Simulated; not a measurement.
# KRu2: from a guess to a relaxed structure, part 2 of 3

Where does this trial cell of KRu2 go when cell and atoms are let free?

DFT PBE, scalar-relativistic, plane waves, PAW. Earlier steps stand in the parts before.

## (4) Spin check on a coarse mesh

Contents of input.yaml:

```yaml
crystal:
  lattice:
    - [4.952996593, 0.0, 0.0]
    - [-2.4764982965, 4.2894208744, 0.0]
    - [0.0, 0.0, 11.1714990417]
  atoms:
    - { symbol: K, position: [0.0, 0.0, 0.0268081654] }
    - { symbol: K, position: [0.0, 0.0, 0.4524465521] }
    - { symbol: Ru, position: [0.5, 0.0, 0.6790546152], spin: 1.0 }
    - { symbol: Ru, position: [0.0, 0.5, 0.6790546152], spin: 1.0 }
    - { symbol: Ru, position: [0.5, 0.5, 0.6790546152], spin: 1.0 }
    - { symbol: Ru, position: [0.0, 0.0, 0.7496421369], spin: 1.0 }
basis:
  ecutwfc: 420
kpoints:
  mp_grid: { grid: [6, 6, 2] }
hamiltonian:
  xc: pbe
scf:
  occupations: { method: gaussian, width: 0.1 }
  lower_state_search: "off"
output:
  forces: true
  stress: true
  eigenvalues: true
  populations: true
magnetization:
  spin_polarized: true
```

The run is started by

```sh
> dft run input.yaml --threads 1 --pin off --max-ram 2560MiB --backend cpu --events-out ev --progress --plain --runs-dir out
```

What it wrote (excerpt; [...] marks lines left out):

```text
[...]
SCF converged after 40 iterations
Magnetization: 0.1150 μB (41.0575 up, 40.9425 down)
Absolute magnetization: 0.1198 μB (∫|ρ↑−ρ↓|, with the PAW one-centre terms)
Spin contamination: 0.0083 ħ² per cell (⟨S²⟩ above its minimum at these occupations)
[...]
       -0.000000       0.000000       0.057908
  P = ⅓ Tr σ = -0.0430 GPa (-0.430 kbar)
--- Band table (eV; the first three rows and the last of 28) ---
[...]
--- Löwdin populations: 6 sites ---
  site symbol       q [e]    m [muB]
     0      K      8.6323     0.0442
     1      K      8.4884     0.0219
     2     Ru     16.1214     0.0087
     3     Ru     16.1214     0.0087
     4     Ru     16.1214     0.0087
     5     Ru     16.1260     0.0136
  spilling = 0.004744 (of n_electrons = 82.000000)
```

Run time: 1.7 min. Hardware: 1 thread of Intel Xeon Platinum 8488C (Sapphire Rapids), shared host; peak memory 0.61 GiB.

Site by site:

```
atom  moment in the atom's sphere (μB)  Löwdin electrons
  K1                              0.00              8.63
  K2                              0.00              8.49
 Ru3                              0.01             16.12
 Ru4                              0.01             16.12
 Ru5                              0.01             16.12
 Ru6                              0.01             16.13
```

The Löwdin counts miss 0.39 of the 82 electrons, which the atomic orbitals do not span, so they are no charges.

The same cell is solved with trial moments on Ru. The largest site moment that stays is 0.01 μB and the cell's total 0.11 μB. The workflow keeps spin only above 0.25 μB on a site, so the next run goes without spin.

(Continued in part 3 of 3.)
